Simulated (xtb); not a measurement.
# CH5AsB (SMILES C[B][AsH2]) at GFN1-xTB (symmetry threshold 0.3)

Wanted: vibrational wavenumbers of CH5AsB. 

The results are computed with xtb 6.7.1.

3 further runs of the same task are left out: 3 set aside as unsound or not needed.

## (1) The molecule

CH5AsB: 8 atoms, total charge 0, spin state doublet. As SMILES, `C[B][AsH2]`. Geometry: optimised at GFN1-xTB. This is one conformer, not always the lowest.

Bond lengths: C1–B2 1.569 Å, B2–As3 1.987 Å, C1–H4 1.092 Å, C1–H5 1.092 Å, C1–H6 1.090 Å, As3–H7 1.489 Å, As3–H8 1.499 Å. Angles: C1–B2–As3 125.3°, B2–C1–H4 108.6°, B2–C1–H5 112.9°, B2–C1–H6 112.5°, B2–As3–H7 92.2°, B2–As3–H8 96.0°, H4–C1–H5 107.3°, H4–C1–H6 107.4°, H5–C1–H6 107.9°, H7–As3–H8 91.4°.

## (2) The harmonic vibrations at GFN1-xTB (symmetry threshold 0.3)

File xcontrol:

```
$chrg 0
$spin 1
$symmetry
   desy=0.3
$end
```

File input.xyz:

```xyz
8
start
C     -0.53667500     1.18393100    -0.34956800
B     -0.44713800    -0.15372700     0.46495500
As     0.58209300    -1.76359400    -0.07996400
H     -1.13771800     1.00765500    -1.24465600
H      0.43907400     1.54653900    -0.67971200
H     -1.01773300     1.98365400     0.21395800
H      1.83667200    -1.23821500     0.52480400
H      0.28141300    -2.56622200     1.15017200
```

Launch:

```
xtb input.xyz --gfn 1 --input xcontrol --hess > run.log 2> xtb.err
```

Standard output:

```text
* xtb version 6.7.1
[...]
          :  # basis functions                  28          :
[...]
          :  # electrons                        17          :
[...]
          :  Hamiltonian                  GFN1-xTB          :
[...]
          :  net charge                          0          :
          :  unpaired electrons                  1          :
[...]
   *** convergence criteria satisfied after 11 iterations ***
[...]
         ::                     SUMMARY                     ::
         :::::::::::::::::::::::::::::::::::::::::::::::::::::
         :: total energy              -8.504921646549 Eh    ::
         :: gradient norm              0.000030520965 Eh/a0 ::
         :: HOMO-LUMO gap              0.924530543932 eV    ::
         ::.................................................::
         :: SCC energy                -8.588170800117 Eh    ::
         :: -> electrostatic           0.001350304376 Eh    ::
         :: repulsion energy           0.085457659207 Eh    ::
         :: dispersion energy         -0.002208505640 Eh    ::
         :: halogen bond corr.         0.000000000000 Eh    ::
         :: add. restraining           0.000000000000 Eh    ::
         :: total charge              -0.000000000000 e     ::
         :::::::::::::::::::::::::::::::::::::::::::::::::::::
[...]
         9        1.0000           -0.3075647              -8.3693 (HOMO)
        10                         -0.2735889              -7.4447 (LUMO)
[...]
     #   Z sym  total        # sym  WBO       # sym  WBO       # sym  WBO
 ---------------------------------------------------------------------------
     1   6 C    3.977 --     2 B    1.071     6 H    0.972     5 H    0.959
                             4 H    0.951
     2   5 B    2.535 --     3 As   1.280     1 C    1.071
     3  33 As   3.219 --     2 B    1.280     8 H    0.962     7 H    0.946
     4   1 H    1.004 --     1 C    0.951
     5   1 H    1.003 --     1 C    0.959
     6   1 H    1.021 --     1 C    0.972
     7   1 H    1.003 --     3 As   0.946
     8   1 H    1.007 --     3 As   0.962
 ---------------------------------------------------------------------------
[...]
 projected vibrational frequencies (cm⁻¹)
eigval :       -0.00    -0.00     0.00     0.00     0.00     0.00
eigval :       86.72   127.20   203.78   429.25   536.79   662.16
eigval :      713.96   897.40  1032.32  1042.31  1324.87  1432.36
eigval :     1452.64  1990.93  2077.90  2999.81  3032.90  3054.18
 reduced masses (amu)
   1: 12.21   2: 65.85   3: 45.39   4: 22.46   5: 30.00   6: 48.24   7:  2.01   8:  5.47
   9: 16.38  10:  8.48  11: 13.43  12:  3.49  13:  2.71  14:  4.61  15:  5.90  16:  6.07
  17:  3.31  18:  1.59  19:  1.65  20:  1.90  21:  1.95  22:  1.36  23:  1.97  24:  1.92
[...]
         ::                  THERMODYNAMIC                  ::
         :::::::::::::::::::::::::::::::::::::::::::::::::::::
         :: total free energy          -8.481352110994 Eh   ::
         ::.................................................::
         :: total energy               -8.504921646550 Eh   ::
         :: zero point energy           0.052619925820 Eh   ::
         :: G(RRHO) w/o ZPVE           -0.029050390265 Eh   ::
         :: G(RRHO) contrib.            0.023569535556 Eh   ::
         :::::::::::::::::::::::::::::::::::::::::::::::::::::
[...]
          | TOTAL ENERGY               -8.504921646550 Eh   |
          | TOTAL ENTHALPY             -8.445667547904 Eh   |
          | TOTAL FREE ENERGY          -8.481352110994 Eh   |
          | GRADIENT NORM               0.000030527206 Eh/α |
[...]
```

Standard error:

```text
normal termination of xtb
```

Wall time 0.29 s (1 thread of Intel Xeon at 2.70GHz, shared host).

## (3) What came out

Level: GFN1-xTB (symmetry threshold 0.3).

| quantity | value |
| --- | --- |
| total energy | -8.50492 Eh |
| dipole moment | 1.04 D |
| HOMO energy (partly filled) | -8.37 eV |
| LUMO energy | -7.44 eV |
| dispersion energy | -5.80 kJ/mol |
| lowest harmonic wavenumber | 87 cm⁻¹ |
| highest harmonic wavenumber | 3054 cm⁻¹ |
| zero-point energy | 138.2 kJ/mol |

**Reading.** All 18 modes are real, so the shape is a minimum at this level. Mulliken charges run from -0.17 on C1 to +0.06 on B2.
